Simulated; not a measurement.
## C₂H₇B₂N, SMILES CB1BCN1: a geometry optimisation

Computed with an electronic-structure code through its Python package.

`c2h7b2n.xyz`
```text
12

C    -1.73340    0.85710    0.23940
B    -0.34970    0.24290    0.09080
B     0.38010   -1.19410    0.58460
C     1.70520   -0.58780   -0.18680
N     0.97580    0.60480   -0.61150
H    -1.79820    1.88750   -0.31250
H    -2.51450    0.22490   -0.20700
H    -1.97230    1.08770    1.29310
H     0.15840   -2.14920    1.26150
H     2.48640   -0.37480    0.51670
H     1.91790   -1.23700   -1.02480
H     0.82090    0.58290   -1.60940
```

The script, `run_opt.py`:
```python
"""Geometry optimisation of C2H7B2N."""

import itertools

import dft as az
from ase.data import atomic_numbers, covalent_radii
import numpy as np


def main() -> None:
    c2h7b2n = az.Crystal.molecule_from_extxyz("c2h7b2n.xyz")

    setup = (
        c2h7b2n.calculation()
        .basis(gaussian="def2-SVP")
        .functional("CAM-B3LYP")
    )
    symbols = [site.symbol for site in c2h7b2n.cartesian_sites]
    start = np.array([site.position_ang for site in c2h7b2n.cartesian_sites], dtype=float)
    def progress(event):
        if event["event"] == "relax_step":
            row = event["data"]
            print(f"step {row['step']:3d}  E = {row['lagrangian_ev']:.6f} eV  largest force component {row['allowed_force_max_ev_ang']:.4f} eV/A")


    rep = setup.relax(force_tolerance=0.005).session().plan().execute(on_event=progress).report
    end = np.array(rep["positions_ang"])

    print(f"E = {rep['free_energy_ev']:.6f} eV = {rep['free_energy_ev'] / 27.211386246:.7f} Ha")
    print("converged:", rep["converged"], " doubts:", rep["published_state_doubts"] or "none")

    # pairs closer than 1.2 times the sum of covalent radii, before or after
    radius = [covalent_radii[atomic_numbers[s]] for s in symbols]
    span = lambda where, i, j: np.linalg.norm(where[i] - where[j])
    bonded = [(i, j) for i, j in itertools.combinations(range(len(symbols)), 2) if min(span(start, i, j), span(end, i, j)) < 1.2 * (radius[i] + radius[j])]
    print("pair        before    after (A)")
    for i, j in bonded:
        print(f"{symbols[i]}{i}-{symbols[j]}{j}".ljust(10), f"{span(start, i, j):8.4f} {span(end, i, j):8.4f}")
    for first, second in list(itertools.combinations(bonded, 2)):
        shared = set(first) & set(second)
        if shared and symbols[(j := shared.pop())] != "H":
            i, k = sorted((set(first) | set(second)) - {j})
            u, v = end[i] - end[j], end[k] - end[j]
            angle = np.degrees(np.arccos(np.clip(u @ v / np.linalg.norm(u) / np.linalg.norm(v), -1, 1)))
            print(f"final angle {symbols[i]}{i}-{symbols[j]}{j}-{symbols[k]}{k}: {angle:.2f} deg")
    with open("c2h7b2n_opt.xyz", "w") as handle:
        handle.write(f"{len(symbols)}\nrelaxed C2H7B2N\n")
        handle.writelines(f"{s:2s} {x:11.6f} {y:11.6f} {z:11.6f}\n" for s, (x, y, z) in zip(symbols, end))


if __name__ == "__main__":
    main()
```

```console
$ python run_opt.py
step   1  E = -5022.024328 eV  largest force component 3.4182 eV/A
step   2  E = -5022.783837 eV  largest force component 2.4898 eV/A
step   3  E = -5023.079006 eV  largest force component 2.5711 eV/A
step   4  E = -5023.322734 eV  largest force component 1.0040 eV/A
step   5  E = -5023.325362 eV  largest force component 0.7831 eV/A
step   6  E = -5023.393058 eV  largest force component 0.3145 eV/A
step   7  E = -5023.401562 eV  largest force component 0.2080 eV/A
step   8  E = -5023.403176 eV  largest force component 0.0612 eV/A
step   9  E = -5023.403339 eV  largest force component 0.0123 eV/A
step  10  E = -5023.403381 eV  largest force component 0.0023 eV/A
step  11  E = -5023.403397 eV  largest force component 0.0020 eV/A
E = -5023.403521 eV = -184.6066744 Ha
converged: True  doubts: none
pair        before    after (A)
C0-B1        1.5212   1.5672
C0-H5        1.1707   1.1016
C0-H6        1.0996   1.1028
C0-H7        1.1048   1.1029
B1-B2        1.6856   1.7375
B1-N4        1.5431   1.4047
B2-C3        1.6488   1.6015
B2-H8        1.1915   1.2052
C3-N4        1.4611   1.4758
C3-H9        1.0726   1.1062
C3-H10       1.0812   1.1062
N4-H11       1.0101   1.0182
final angle B1-C0-H5: 113.90 deg
final angle B1-C0-H6: 110.36 deg
final angle B1-C0-H7: 110.29 deg
final angle C0-B1-B2: 145.33 deg
final angle C0-B1-N4: 129.10 deg
final angle H5-C0-H6: 108.14 deg
final angle H5-C0-H7: 108.11 deg
final angle H6-C0-H7: 105.67 deg
final angle B2-B1-N4: 85.57 deg
final angle B1-B2-C3: 84.06 deg
final angle B1-B2-H8: 146.73 deg
final angle B1-N4-C3: 101.92 deg
final angle B1-N4-H11: 133.81 deg
final angle C3-B2-H8: 129.22 deg
final angle B2-C3-N4: 88.45 deg
final angle B2-C3-H9: 115.88 deg
final angle B2-C3-H10: 115.86 deg
final angle N4-C3-H9: 114.31 deg
final angle N4-C3-H10: 114.30 deg
final angle C3-N4-H11: 124.27 deg
final angle H9-C3-H10: 107.42 deg
```

`c2h7b2n_opt.xyz`, as written:
```text
12
relaxed C2H7B2N
C    -1.775803    0.922995    0.152471
B    -0.426871    0.126596    0.106191
B     0.436196   -1.258300    0.703036
C     1.620373   -0.713170   -0.227210
N     0.740759    0.403463   -0.623952
H    -1.788256    1.817626   -0.490217
H    -2.615293    0.273491   -0.146764
H    -1.997681    1.239726    1.185329
H     0.411014   -2.232753    1.411754
H     2.542651   -0.401791    0.298201
H     1.921675   -1.373973   -1.061579
H     1.007835    1.140988   -1.273162
```

Notes:
- Total energies depend on the basis set; only differences at equal settings carry meaning.
- The end point is the stationary point reached from this start; no frequency run checks that it is a minimum, and the basis set is modest.
- Run time: 51 s on 1 thread of Arm Neoverse V2 (shared host), peak memory 0.33 GiB.
